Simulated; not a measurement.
# Ga started on an Al site and an Al vacancy in spinel ZnAl2O4, 55 atoms, charge 0, part 2 of 2

unnamed code, PAW. The steps go on from the part before.

### 3 HSE06 single point

in.yaml reads:

```yaml
crystal:
  lattice:
    - [8.090807, 0.000000, 0.000000]
    - [0.000000, 8.090807, 0.000000]
    - [0.000000, 0.000000, 8.090807]
  atoms:
    - { symbol: Zn, position: [0.875768, 0.375266, 0.375145] }
    - { symbol: Zn, position: [0.374120, 0.875990, 0.370281] }
    - { symbol: Zn, position: [0.374112, 0.370364, 0.875963] }
    - { symbol: Zn, position: [0.127686, 0.123766, 0.123740] }
    - { symbol: Zn, position: [0.871729, 0.876723, 0.876673] }
    - { symbol: Zn, position: [0.625438, 0.630331, 0.124288] }
    - { symbol: Zn, position: [0.625390, 0.124369, 0.630532] }
    - { symbol: Zn, position: [0.123713, 0.625184, 0.625045] }
    - { symbol: O, position: [0.520038, 0.018218, 0.255623], spin: 0.077 }
    - { symbol: O, position: [0.737456, 0.238972, 0.238791] }
    - { symbol: O, position: [0.520077, 0.255649, 0.018109], spin: 0.077 }
    - { symbol: O, position: [0.757861, 0.021344, 0.020965], spin: 0.077 }
    - { symbol: O, position: [0.013244, 0.514573, 0.235802] }
    - { symbol: O, position: [0.235464, 0.735289, 0.236033] }
    - { symbol: O, position: [0.011698, 0.735690, 0.014486] }
    - { symbol: O, position: [0.233641, 0.512155, 0.013053] }
    - { symbol: O, position: [0.011558, 0.014584, 0.735374] }
    - { symbol: O, position: [0.235476, 0.236102, 0.735155] }
    - { symbol: O, position: [0.013294, 0.235973, 0.514421] }
    - { symbol: O, position: [0.233609, 0.013144, 0.511979] }
    - { symbol: O, position: [0.262609, 0.262526, 0.262454] }
    - { symbol: O, position: [0.483740, 0.485528, 0.257528], spin: 0.077 }
    - { symbol: O, position: [0.483781, 0.257731, 0.485648], spin: 0.077 }
    - { symbol: O, position: [0.255871, 0.483246, 0.483042], spin: 0.077 }
    - { symbol: O, position: [0.515879, 0.514972, 0.742719], spin: 0.077 }
    - { symbol: O, position: [0.736930, 0.738000, 0.737849] }
    - { symbol: O, position: [0.515863, 0.742920, 0.514948], spin: 0.077 }
    - { symbol: O, position: [0.743883, 0.517383, 0.517122], spin: 0.077 }
    - { symbol: O, position: [0.764071, 0.764545, 0.265144] }
    - { symbol: O, position: [0.987761, 0.986143, 0.264972] }
    - { symbol: O, position: [0.986375, 0.764738, 0.485912] }
    - { symbol: O, position: [0.765951, 0.987559, 0.488478] }
    - { symbol: O, position: [0.764111, 0.265303, 0.764394] }
    - { symbol: O, position: [0.986375, 0.486060, 0.764537] }
    - { symbol: O, position: [0.987915, 0.265174, 0.985972] }
    - { symbol: O, position: [0.766048, 0.488534, 0.987359] }
    - { symbol: O, position: [0.261946, 0.761611, 0.761543] }
    - { symbol: O, position: [0.479224, 0.982289, 0.744836], spin: 0.077 }
    - { symbol: O, position: [0.479486, 0.745033, 0.982177], spin: 0.077 }
    - { symbol: O, position: [0.241733, 0.979552, 0.979184], spin: 0.077 }
    - { symbol: Al, position: [0.748926, 0.250172, 0.002134] }
    - { symbol: Al, position: [0.748638, 0.002169, 0.249858] }
    - { symbol: Al, position: [0.999886, 0.500377, 0.000145] }
    - { symbol: Al, position: [0.250833, 0.750732, 0.998337] }
    - { symbol: Al, position: [0.999781, 0.000402, 0.500205] }
    - { symbol: Al, position: [0.248156, 0.248117, 0.498689] }
    - { symbol: Al, position: [0.248121, 0.498768, 0.247960] }
    - { symbol: Al, position: [0.500388, 0.246413, 0.246408] }
    - { symbol: Al, position: [0.751492, 0.752529, 0.501661] }
    - { symbol: Al, position: [0.250455, 0.998211, 0.750396] }
    - { symbol: Al, position: [0.751504, 0.501780, 0.752309] }
    - { symbol: Al, position: [0.999765, 0.750212, 0.250393] }
    - { symbol: Al, position: [0.999791, 0.250511, 0.750072] }
    - { symbol: Al, position: [0.499131, 0.753770, 0.753882] }
    - { symbol: Ga, position: [0.499913, 0.500267, 0.500096], spin: 0.077 }
  symmetry: { detect: false }
kpoints:
  mp_grid: { grid: [1, 1, 1], shift: [0.25, 0.25, 0.25] }
hamiltonian:
  xc: hse06
magnetization:
  spin_polarized: true
scf:
  occupations: { method: fermi_dirac, width: 0.01 }
output:
  forces: true
  eigenvalues: true
  populations: true
  eigenstates: { kpoints: [[0.25, 0.25, 0.25]], e_range: [-6.0, 6.0], localisation: true }
```

The run is started by

```bash
> dft run in.yaml --threads 8 --pin off --max-ram 13300MiB --runs-dir r --events-out ev --progress --plain
```

The program printed:

```text
Pseudopotentials: kind: paw
Functional definition: HSE06
  parameter a = 0.25
  parameter omega = 0.11/bohr
  exchange = pbe_x - a*pbe_x_sr(omega) + a*exact_x_sr(omega)
  correlation = pbe_c
Crystal: 55 atoms, lattice volume = 529.634 Å³
Basis set: ecut = 420 eV, 10395 PW (Γ), exchange–correlation on 120×120×120 points (8 copies of the dense FFT grid, shifted against one another)
Bands: 228, of which v1, the nominal top of the filled ones, is band 172 counted from 1 (171 counted from 0)
Symmetry: 1 space group operations
k-points: 1
Non-local potential: Zn, projectors of the file, l = 0: 2, l = 1: 2, l = 2: 3, l = 3: 1
Non-local potential: O, projectors of the file, l = 0: 2, l = 1: 2, l = 2: 1
Non-local potential: Al, projectors of the file, l = 0: 2, l = 1: 2, l = 2: 1
Non-local potential: Ga, projectors of the file, l = 0: 2, l = 1: 2, l = 2: 3, l = 3: 1
PAW form: soft (Blöchl's): semilocal exchange-correlation on the pseudo side does not see the compensation charge
PAW frozen core: Zn, regenerated for the run's functional, and the local potential with it (the file was generated under x = pbe(κ = 0.804, μ = 0.2195149727645171), c = pbe(β = 0.06672455060314922))
PAW frozen core: O, regenerated for the run's functional, and the local potential with it (the file was generated under x = pbe(κ = 0.804, μ = 0.2195149727645171), c = pbe(β = 0.06672455060314922))
PAW frozen core: Al, regenerated for the run's functional, and the local potential with it (the file was generated under x = pbe(κ = 0.804, μ = 0.2195149727645171), c = pbe(β = 0.06672455060314922))
PAW frozen core: Ga, regenerated for the run's functional, and the local potential with it (the file was generated under x = pbe(κ = 0.804, μ = 0.2195149727645171), c = pbe(β = 0.06672455060314922))
PAW one-centre angular grid: Zn, 590 points (default); XC on 64 Gauss nodes
PAW one-centre angular grid: O, 110 points (default); XC on 96 Gauss nodes
PAW one-centre angular grid: Al, 110 points (default); XC on 64 Gauss nodes
PAW one-centre angular grid: Ga, 590 points (default); XC on 64 Gauss nodes
Initial density: superposition of atomic densities (chi_scale 0.1, normalization cell, long waves kept (reshape's long-wave potential 0.41 eV rms))
Starting moments: Σ|m| = 1.001 μB on 13 of 55 sites
Initial wavefunctions: pseudopotential atomic-orbital guess
Functional: x = pbe(κ = 0.804, μ = 0.2195149727645171), c = pbe(β = 0.06672455060314922), warm-up for x = pbe(κ = 0.804, μ = 0.2195149727645171) + 0.25 (exact − pbe) at short range (hse, ω = 0.20786987370883472 Å⁻¹), c = pbe(β = 0.06672455060314922); HSE06 as pw.x's `hse` composes it (authors' and Libxc's form: `xc: wpbeh`)
iter 1 solved again at ethr=1.87e-2 eV; its pass at ethr=1.00e-1 eV (dr2=6.42e1 eV) is discarded
SCF iter   1: F=—  HF=-56089.246718 eV  |F-HF|=—  |Δ(HF+E_count)|=         —  Δρ=6.41e-2 (↑6.16e-2 ↓6.41e-2)  dr2=6.41e1  dr2_m=1.71e-1  M=1.103 μB ∫|m|=1.177 μB  β_m=0.30  ethr=1.87e-2  ⟨swp⟩=2.0  Hψ=2447  notcnv=0
preconditioner: auto → Kerker (q_TF=auto, 2.538 Å⁻¹)  [metal: Δε(μ)=0.012 eV  Ē_g=17.288 eV  σ=0.010 eV  W_gap=0.28  n_scr=146 (ndim 8)  ℏωp=29.9 eV  f_vac=0.001  D(μ)=50.75/eV (n_scr^D=618)]
spin=Collinear: Kerker preconditioning applied to the charge; magnetization (m = ρ↑ − ρ↓) channel mixes plain (no charge-response kernel on spin).
SCF iter   2: F=—  HF=-56076.803888 eV  |F-HF|=—  |Δ(HF+E_count)|=    1.24e1  Δρ=4.51e-2 (↑4.07e-2 ↓4.51e-2)  dr2=3.29e1  dr2_m=1.44e-1  M=1.001 μB ∫|m|=1.090 μB  β_m=0.30  ethr=1.87e-2  ⟨swp⟩=2.0  Hψ=912  notcnv=0
preconditioner: auto → none  [insulator: Δε(μ)=0.128 eV  Ē_g=16.717 eV  σ=0.010 eV  W_gap=1.00  n_scr=146 (ndim 8)  ℏωp=29.9 eV  f_vac=0.001  D(μ)=0.55/eV (n_scr^D=0)]
SCF iter   3: F=—  HF=-56075.059511 eV  |F-HF|=—  |Δ(HF+E_count)|=    1.74e0  Δρ=4.29e-2 (↑2.98e-2 ↓4.29e-2)  dr2=3.44e1  dr2_m=3.14e-1  M=1.000 μB ∫|m|=1.112 μB  β_m=0.30  ethr=9.60e-3  ⟨swp⟩=6.0  Hψ=1243  notcnv=0  defer=2
SCF iter   4: F=—  HF=-56070.586724 eV  |F-HF|=—  |Δ(HF+E_count)|=    4.47e0  Δρ=2.43e-2 (↑1.95e-2 ↓2.43e-2)  dr2=1.10e1  dr2_m=1.96e-1  M=1.002 μB ∫|m|=1.264 μB  β_m=0.30  ethr=9.60e-3  ⟨swp⟩=3.5  Hψ=916  notcnv=0  defer=2
SCF iter   5: F=—  HF=-56070.683588 eV  |F-HF|=—  |Δ(HF+E_count)|=   9.69e-2  Δρ=2.65e-2 (↑2.35e-2 ↓2.65e-2)  dr2=1.70e1  dr2_m=2.04e-1  M=0.999 μB ∫|m|=1.127 μB  β_m=0.30  ethr=3.22e-3  ⟨swp⟩=7.0  Hψ=1145  notcnv=0  defer=2
SCF iter   6: F=—  HF=-56070.852771 eV  |F-HF|=—  |Δ(HF+E_count)|=   1.69e-1  Δρ=2.88e-2 (↑2.22e-2 ↓2.88e-2)  dr2=1.90e1  dr2_m=1.69e-1  M=0.999 μB ∫|m|=1.089 μB  β_m=0.30  ethr=3.22e-3  ⟨swp⟩=5.0  Hψ=976  notcnv=0
SCF iter   7: F=—  HF=-56070.381300 eV  |F-HF|=—  |Δ(HF+E_count)|=   4.71e-1  Δρ=2.23e-2 (↑1.87e-2 ↓2.23e-2)  dr2=1.14e1  dr2_m=1.31e-1  M=1.001 μB ∫|m|=1.099 μB  β_m=0.30  ethr=3.22e-3  ⟨swp⟩=2.0  Hψ=912  notcnv=0
SCF iter   8: F=—  HF=-56069.704055 eV  |F-HF|=—  |Δ(HF+E_count)|=   6.77e-1  Δρ=1.60e-2 (↑1.05e-2 ↓1.60e-2)  dr2=2.61e0  dr2_m=4.27e-1  M=2.886 μB ∫|m|=2.914 μB  β_m=0.30  ethr=3.22e-3  ⟨swp⟩=4.5  Hψ=936  notcnv=0
SCF iter   9: F=—  HF=-56069.634177 eV  |F-HF|=—  |Δ(HF+E_count)|=   6.99e-2  Δρ=1.39e-2 (↑8.16e-3 ↓1.39e-2)  dr2=1.20e0  dr2_m=4.20e-1  M=2.994 μB ∫|m|=3.053 μB  β_m=0.30  ethr=7.62e-4  ⟨swp⟩=6.0  Hψ=1093  notcnv=0
[... 6 lines left out ...]
spin-set hold released at iteration 14 (site moments contracting): the magnetisation degrees of freedom join the quasi-Newton model from the next iteration; the mixer history was flushed
[... 5 lines left out ...]
Initial density: handed on by an earlier stage of this run
Starting moments: Σ|m| = 1.001 μB on 13 of 55 sites; this step starts from the density that it was given
Initial wavefunctions: those handed on with the density
Functional: x = pbe(κ = 0.804, μ = 0.2195149727645171) + 0.25 (exact − pbe) at short range (hse, ω = 0.20786987370883472 Å⁻¹), c = pbe(β = 0.06672455060314922); HSE06 as pw.x's `hse` composes it (authors' and Libxc's form: `xc: wpbeh`)
Exchange kernel: α = 0.2500, screened, ω = 0.2079 Å⁻¹, Wigner–Seitz truncation, v(0) = 785.7326 eV·Å³, q-mesh 1×1×1, nearest image of the exchange supercell L = 8.09 Å, pair-density grid 40×40×40, without the augmentation charges, whose exchange is taken in its separable form (sized by the pseudopotential files, 54×54×54 at the most)
Frozen-core exchange: fock
[... from here the SCF cycle lines were not kept, up to the last twenty ...]
preconditioner: auto → none  [insulator: Δε(μ)=0.238 eV  Ē_g=18.735 eV  σ=0.010 eV  W_gap=1.00  n_scr=146 (ndim 8)  ℏωp=29.9 eV  f_vac=0.004  D(μ)=0.00/eV (n_scr^D=0)]
hybrid outer 1: dexx = +2.386e-1 eV, tail = 1.71e-1 eV
preconditioner: auto → none  [insulator: Δε(μ)=0.468 eV  Ē_g=18.629 eV  σ=0.010 eV  W_gap=1.00  n_scr=146 (ndim 8)  ℏωp=29.9 eV  f_vac=0.004  D(μ)=0.00/eV (n_scr^D=0)]
hybrid outer 2: dexx = +2.766e-2 eV, tail = 1.13e-2 eV, Δε = 1.13e-1 eV (about 2.36e-2 eV left of the loop's levels), ΔF = 2.10e-1 eV/Å (tail 1.53e-1)
preconditioner: auto → none  [insulator: Δε(μ)=0.506 eV  Ē_g=18.617 eV  σ=0.010 eV  W_gap=1.00  n_scr=146 (ndim 8)  ℏωp=29.9 eV  f_vac=0.004  D(μ)=0.00/eV (n_scr^D=0)]
[... 1 line left out ...]
hybrid outer 3: dexx = +4.586e-3 eV, tail = 5.96e-6 eV, Δε = 5.46e-2 eV (about 2.44e-3 eV left of the loop's levels), ΔF = 8.74e-2 eV/Å (tail 7.69e-3)
preconditioner: auto → none  [insulator: Δε(μ)=0.506 eV  Ē_g=18.616 eV  σ=0.010 eV  W_gap=1.00  n_scr=146 (ndim 8)  ℏωp=29.9 eV  f_vac=0.004  D(μ)=0.00/eV (n_scr^D=0)]
[... 4 lines left out ...]
SCF iter  18: F=—  HF=-56072.334925 eV  |F-HF|=—  |Δ(HF+E_count)|=  6.48e-10  Δρ=3.61e-7 (↑1.19e-7 ↓3.61e-7)  dr2=1.79e-9  dr2_m=1.23e-10  M=3.000 μB ∫|m|=3.455 μB  β_m=0.67  ethr=1.87e-12 (applied; sched 1.00e-12)  ⟨swp⟩=3.5  Hψ=803  notcnv=0
SCF iter  19: F=—  HF=-56072.334925 eV  |F-HF|=—  |Δ(HF+E_count)|=  4.37e-11  Δρ=2.70e-7 (↑5.55e-8 ↓2.70e-7)  dr2=8.62e-10  dr2_m=9.19e-11  M=3.000 μB ∫|m|=3.455 μB  β_m=0.76  ethr=1.86e-12 (applied; sched 1.00e-12)  ⟨swp⟩=3.0  Hψ=802  notcnv=0
SCF iter  20: F=—  HF=-56072.334925 eV  |F-HF|=—  |Δ(HF+E_count)|=  4.00e-10  Δρ=2.20e-7 (↑4.01e-8 ↓2.20e-7)  dr2=5.94e-10  dr2_m=6.10e-11  M=3.000 μB ∫|m|=3.455 μB  β_m=0.76  ethr=1.86e-12 (applied; sched 1.00e-12)  ⟨swp⟩=2.5  Hψ=802  notcnv=0
SCF iter  21: F=—  HF=-56072.334925 eV  |F-HF|=—  |Δ(HF+E_count)|=    0.00e0  Δρ=2.30e-7 (↑4.10e-8 ↓2.30e-7)  dr2=7.68e-10  dr2_m=5.81e-11  M=3.000 μB ∫|m|=3.455 μB  β_m=0.88  ethr=1.88e-12 (applied; sched 1.00e-12)  ⟨swp⟩=4.5  Hψ=808  notcnv=0
SCF iter  22: F=—  HF=-56072.334925 eV  |F-HF|=—  |Δ(HF+E_count)|=  8.95e-10  Δρ=5.35e-7 (↑9.06e-8 ↓5.35e-7)  dr2=4.44e-9  dr2_m=2.86e-10  M=3.000 μB ∫|m|=3.455 μB  β_m=0.57  ethr=1.93e-12 (applied; sched 1.00e-12)  ⟨swp⟩=3.0  Hψ=819  notcnv=0  recentre
SCF iter  23: F=—  HF=-56072.334925 eV  |F-HF|=—  |Δ(HF+E_count)|=   1.09e-9  Δρ=1.55e-7 (↑3.06e-8 ↓1.55e-7)  dr2=2.72e-10  dr2_m=3.29e-11  M=3.000 μB ∫|m|=3.455 μB  β_m=0.52  ethr=1.95e-12 (applied; sched 1.00e-12)  ⟨swp⟩=4.0  Hψ=828  notcnv=0
SCF iter  24: F=—  HF=-56072.334925 eV  |F-HF|=—  |Δ(HF+E_count)|=  8.73e-11  Δρ=1.27e-7 (↑2.07e-8 ↓1.27e-7)  dr2=1.94e-10  dr2_m=2.07e-11  M=3.000 μB ∫|m|=3.455 μB  β_m=0.61  ethr=1.85e-12 (applied; sched 1.00e-12)  ⟨swp⟩=2.0  Hψ=799  notcnv=0
SCF iter  25: F=-56072.334925 eV  HF=-56072.334925 eV  |F-HF|=2.18e-11  |Δ(HF+E_count)|=  3.64e-11  Δρ=7.80e-8 (↑2.94e-8 ↓7.80e-8)  dr2=6.23e-11  dr2_m=9.89e-12  M=3.000 μB ∫|m|=3.455 μB  ethr=1.86e-12 (applied; sched 1.00e-12)  ⟨swp⟩=3.5  Hψ=803  notcnv=0
SCF 5 converged in 25 iterations: F = -56072.334925 eV  dr2 = 6.23e-11
  Residual-converged pass: ⟨swp⟩=3.0  Hψ=817  notcnv=0  max |occ|·‖R‖ = 2.4e-7 eV (tolerance 2.7e-7 eV)  dr2=6.35e-11  dr2_m=9.69e-12  dr2_onsite=2.97e-12  max |Δocc| = 8.4e-21
hybrid outer 4: dexx = +1.215e-5 eV, tail = 1.38e-8 eV, magnetization grown 1.0924 times (not accepted), Δε = 1.69e-3 eV (about 2.97e-4 eV left of the loop's levels), ΔF = 4.30e-3 eV/Å (tail 3.80e-3)
SCF iter   1: F=—  HF=-56072.334925 eV  |F-HF|=—  |Δ(HF+E_count)|=         —  Δρ=2.64e-7 (↑5.30e-8 ↓2.64e-7)  dr2=7.14e-10  dr2_m=9.15e-11  M=3.000 μB ∫|m|=3.455 μB  β_m=0.30  ethr=3.92e-12  ⟨swp⟩=14.5  Hψ=1461  notcnv=0
SCF iter   2: F=-56072.334925 eV  HF=-56072.334925 eV  |F-HF|=4.37e-11  |Δ(HF+E_count)|=  3.64e-11  Δρ=1.51e-7 (↑8.70e-8 ↓1.51e-7)  dr2=9.73e-11  dr2_m=4.60e-11  M=3.000 μB ∫|m|=3.455 μB  ethr=1.85e-12 (applied; sched 1.00e-12)  ⟨swp⟩=2.0  Hψ=799  notcnv=0
SCF 6 converged in 2 iterations: F = -56072.334925 eV  dr2 = 9.73e-11
  Residual-converged pass: ⟨swp⟩=2.5  Hψ=801  notcnv=0  max |occ|·‖R‖ = 2.5e-7 eV (tolerance 2.7e-7 eV)  dr2=9.59e-11  dr2_m=4.72e-11  dr2_onsite=1.70e-11  max |Δocc| = 8.2e-24
hybrid outer 5: dexx = +1.879e-10 eV, tail = 1.66e-9 eV, Δε = 6.51e-6 eV (about 2.31e-5 eV left of the loop's levels), ΔF = 1.24e-4 eV/Å (tail 1.78e-4)
WARN: the filled states extend beyond the cell (their overlap across the Brillouin zone is 0.220, against 0 in a metal and nearly 1 for localised states). With one k-point a hybrid's gap, moments and forces can then be wrong. Use a denser k-mesh, or a larger cell for a defect
NSCF: frozen V_eff on 1 k-points
this state was not tested for a lower state beside it, because the functional holds exact exchange (a hybrid, or Hartree-Fock), whose exchange loop this test does not read (fock_operator); the stability check (scf.self_checks: high) cannot read this state: a pseudopotential is PAW: the check reads norm-conserving sets alone
hybrid SCF converged: 5 outer / 70 inner (+46 warm-up), last move |dexx| = 1.88e-10 eV, tail = 1.66e-9 eV
Magnetization: 3.0000 μB (173.0000 up, 170.0000 down)
Absolute magnetization: 3.4668 μB (∫|ρ↑−ρ↓|, with the PAW one-centre terms)
Spin contamination: 0.0259 ħ² per cell (⟨S²⟩ above its minimum at these occupations)
Per-site moments (μB) at R_I (Å): [(0.0005545262698778707, 0.7918900559170434), (0.01808152026503999, 0.7803325101402792), (0.018197494537627264, 0.7803573047089611), (0.02753959458886903, 0.7805716339939747), (0.027483130833578857, 0.7805752241895307), (0.018023002844044463, 0.7802379217999112), (0.01890620804280823, 0.7799706229823471), (0.0005531203093517968, 0.7922677437389409), (0.33339783807 [...]
Free energy (F): -56072.334925 eV
Harris-Foulkes:  -56072.334925 eV  (|F-HF|=4.37e-11)
Internal energy: -56072.334925 eV  (E = F + TS)
E sigma→0 (E₀):  -56072.334925 eV
Fermi energy:    7.056470 eV
--- Per-component energies (eV) ---
  E_band       = -246.940836
  E_kinetic    = 7260.805043
  E_local      = -27211.026046  (includes V_loc(G=0)·N_el)
  E_nonlocal   = 7049.858268
  E_hartree    = 11120.415524
  E_xc         = -3297.515872
  E_vxc        = -3141.602888  (∫ρ·V_xc dr)
  E_exx        = -1073.328724  (= α·E_x^exact, valence–valence)
  E_paw        = -28046.383087  (= ΣΔE_a)
  E_vpaw       = -4299.225060  (= ΣTr[D̂ρ^β])
  E_aug_tail   = 0.076364  (compensation charges beyond the density's cutoff)
  E_ewald      = -21878.992987
  E_core_change = 3.756591  (= ΣΔE_core)
  E_smearing   = -0.000000  (= −TS)
  E_closure    = -0.000000  (closes the sum)
  Σ components = -56072.334925   (vs F -56072.334925, Δ=7.28e-12)
--- Forces (eV/Å), atoms counted from 1 ---
  atom   1  Zn     0.07644777     0.08743460     0.08402628
  atom   2  Zn    -0.15215185    -0.19604962     0.25686955
[... 1 atom left out ...]
  atom   4  Zn    -0.24298864     0.44240254     0.43515097
  atom   5  Zn     0.24839266    -0.43417181    -0.43532426
[... 3 atoms left out ...]
  atom   9  O      0.41827074     0.07584736    -0.38691165
  atom  10  O     -0.16974877    -0.33043506    -0.32363594
  atom  11  O      0.42220755    -0.38915404     0.07542391
[... 9 atoms left out ...]
  atom  21  O      0.17288216    -0.00446964    -0.00113001
  atom  22  O     -0.12240879    -0.17006656     0.07209177
  atom  23  O     -0.12396391     0.05584038    -0.17757393
[... 17 atoms left out ...]
  atom  41  Al     0.12649765     0.74317275    -0.10411250
  atom  42  Al     0.14208868    -0.10326189     0.74523103
[... 1 atom left out ...]
  atom  44  Al    -0.12904063    -0.75479658     0.11515145
[... 1 atom left out ...]
  atom  46  Al     0.02955677     0.02621418     0.00362105
[... 1 atom left out ...]
  atom  48  Al    -0.11200972     0.33133084     0.32974573
[... 1 atom left out ...]
  atom  50  Al    -0.16061432     0.12961182    -0.73918178
[... 4 atoms left out ...]
  atom  55  Ga    -0.00737508    -0.00793602    -0.00264130
  max |Σ_I F_I| component: 8.14e-5 eV/Å
--- Band table (eV) ---
  k-point 0 ↑: bands = [... 159 lower levels ..., "5.1198", "5.1660", "5.1763", "5.2633", "5.3127", "5.3647", "5.3756", "5.4315", "5.4874", "5.5595", "5.6430", "5.6861", "5.7915", "5.7976", "12.9348", "14.2412", "14.4379", "14.5164", "14.8963", "15.1010", "15.1884", "15.4420", "15.9691", "16.2200", ... 45 higher levels ...]
  k-point 0 ↓: bands = [... 159 lower levels ..., "5.3256", "5.3699", "5.4333", "5.4765", "5.5883", "5.6867", "5.6961", "5.7880", "5.8556", "6.1261", "6.8034", "7.3095", "7.3852", "7.4488", "12.9997", "14.3524", "14.5161", "14.5597", "14.9454", "15.1312", "15.2540", "15.4756", "16.0079", "16.2307", ... 45 higher levels ...]
--- Löwdin populations: 55 sites ---
  site symbol       q [e]    m [muB]
     0     Zn     10.4419    -0.0001
     1     Zn     10.4305     0.0097
[... 6 atoms left out ...]
     8      O      6.8041     0.3995
     9      O      6.9468    -0.0003
    10      O      6.8022     0.4035
[... 9 atoms left out ...]
    20      O      6.9365     0.0052
    21      O      6.8915     0.0308
    22      O      6.8916     0.0307
[... 18 atoms left out ...]
    41     Al      1.7301    -0.0249
[... 3 atoms left out ...]
    45     Al      1.7370    -0.0025
[... 1 atom left out ...]
    47     Al      1.7311    -0.0200
[... 6 atoms left out ...]
    54     Ga     11.9707    -0.0016
  spilling = 0.007643 (of n_electrons = 343.000000)
```

Run time: 6.7 min. Hardware: 8 threads of Intel Xeon Platinum 8488C, shared host; peak memory 3.3 GiB.

The program warns that the k points sampled are too few to trust the gap.

Top filled level 6.803 eV, lowest empty level 7.310 eV: 0.51 eV apart at the single k point (¼, ¼, ¼).

The states next to the gap (eigenstates.tsv), from the top filled level:

| level (eV) | spin | filling | atoms sharing it | main element | its share | largest atom |
| --- | --- | --- | --- | --- | --- | --- |
| 0.00 | down | 1.00 | 7.7 | O | 0.91 | O39 (0.18) |
| 0.51 | down | 0.00 | 8.4 | O | 0.91 | O40 (0.21) |
| 0.58 | down | 0.00 | 6.7 | O | 0.91 | O11 (0.21) |
| 0.65 | down | 0.00 | 6.9 | O | 0.92 | O12 (0.25) |

On these atoms HSE06 leaves forces up to 0.77 eV/Å (on Al44), as they were relaxed at another level of theory (and may have been on other k points).

Where the spin sits (Löwdin, μB): O12 +0.55, O40 +0.55, O38 +0.42, O11 +0.40, O9 +0.40, O39 +0.40.

### 4 What came out

The summary covers parts 1 to 2.

| level | time | top filled to lowest empty (eV) | moment (μB) |
| --- | --- | --- | --- |
| PBEsol, relaxation | 60 s (8 CPU threads) | none | 3.00 |
| HSE06 | 6.7 min (8 CPU threads) | 0.51 | 3.00 |

```
            quantity                             value
          relaxation  6 recorded steps, 1.52 eV gained
       largest shift                      0.21 Å (O11)
largest local moment                     +0.55 μB on O
```

**What this shows.** Relaxation gains 1.52 eV, with shifts up to 0.21 Å (O11). PBEsol leaves levels partly filled (a spacing under the smearing width does that too), while HSE06 opens a spacing of 0.51 eV.
